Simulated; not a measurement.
# WCS2: the cost of one run

Program: an electronic-structure code. Level of theory: DFT PBE+D3(BJ), scalar-relativistic, plane waves, PAW. These are calculated values, not measurements.

23 further runs of the same task are left out: 23 set aside as unsound or not needed.

## 1. The starting structure

It takes space group R3m (No. 160, trigonal). Conventional cell: a = 3.157 Å, b = 3.157 Å, c = 18.119 Å, α = 90.00°, β = 90.00°, γ = 120.00°. Around W (site symmetry 3m) lie 6 S at 2.41 Å. Around S (site symmetry 3m) lie 3 W at 2.41 Å.

As a file:

```
CELL_PARAMETERS angstrom
1.57860 0.91140 6.03958
-1.57860 0.91140 6.03958
0.00000 -1.82281 6.03958
ATOMIC_POSITIONS crystal
W 0.99934 0.99934 0.99934
S 0.75278 0.75278 0.75278
S 0.57917 0.57917 0.57917
```

It is the result of an earlier relaxation at this level (volume 17.38 Å³/atom; gap on the mesh: 0.92 eV).

## 3. Plan of the scan

Atoms count from 1 in the order of the input.

C is moved along a line over the surface and along the normal, above a rigid substrate.

First coordinate, position of C4 along the long diagonal of the hexagonal surface cell, from above S3: 9 values from 0.00 to 4.86 Å, periodic. Second coordinate, height of C4 above the plane of S3: 8 values from −0.30 to 3.57 Å.

Nothing else is relaxed. Points are written as (first, second).

(The set-up runs are not shown.)

## 4. Grid point (2.43 Å, 0.84 Å)

input.yaml reads:

```yaml
crystal:
  lattice:
    - [3.1595456749, 0.0, 0.0]
    - [-1.5797728375, 2.7362468188, 0.0]
    - [0.0, 0.0, 20.1521287294]
  atoms:
    - { symbol: S, position: [0.3333333333, 0.6666666667, 0.1984901969] }
    - { symbol: W, position: [0.6666666667, 0.3333333333, 0.2766985246] }
    - { symbol: S, position: [0.3333333333, 0.6666666667, 0.35490686] }
    - { symbol: C, position: [0.7777777778, 0.2222222222, 0.3965898013], spin: 2.0 }
basis:
  ecutwfc: 420
kpoints:
  mp_grid: { grid: [9, 9, 1] }
hamiltonian:
  xc: pbe
  pseudopotentials: { kind: paw, paw: { folder: soft_1 } }
  dispersion: d3bj
scf:
  occupations: { method: gaussian, width: 0.05 }
output:
  forces: true
  eigenvalues: true
  populations: true
magnetization:
  spin_polarized: true
efield:
  axis: 3
  dipole_correction: true
  ramp_width: 0.04
```

Run with:

```sh
$ dft run input.yaml --threads 1 --pin off --max-ram 3072MiB --backend cpu --events-out ev --progress --plain --runs-dir out
```

**Question.** How long does this run take on 1 thread of AMD EPYC 7R43 (Zen 3), shared host, and how much memory does it need?

About 28 s, with a peak of 0.52 GiB.
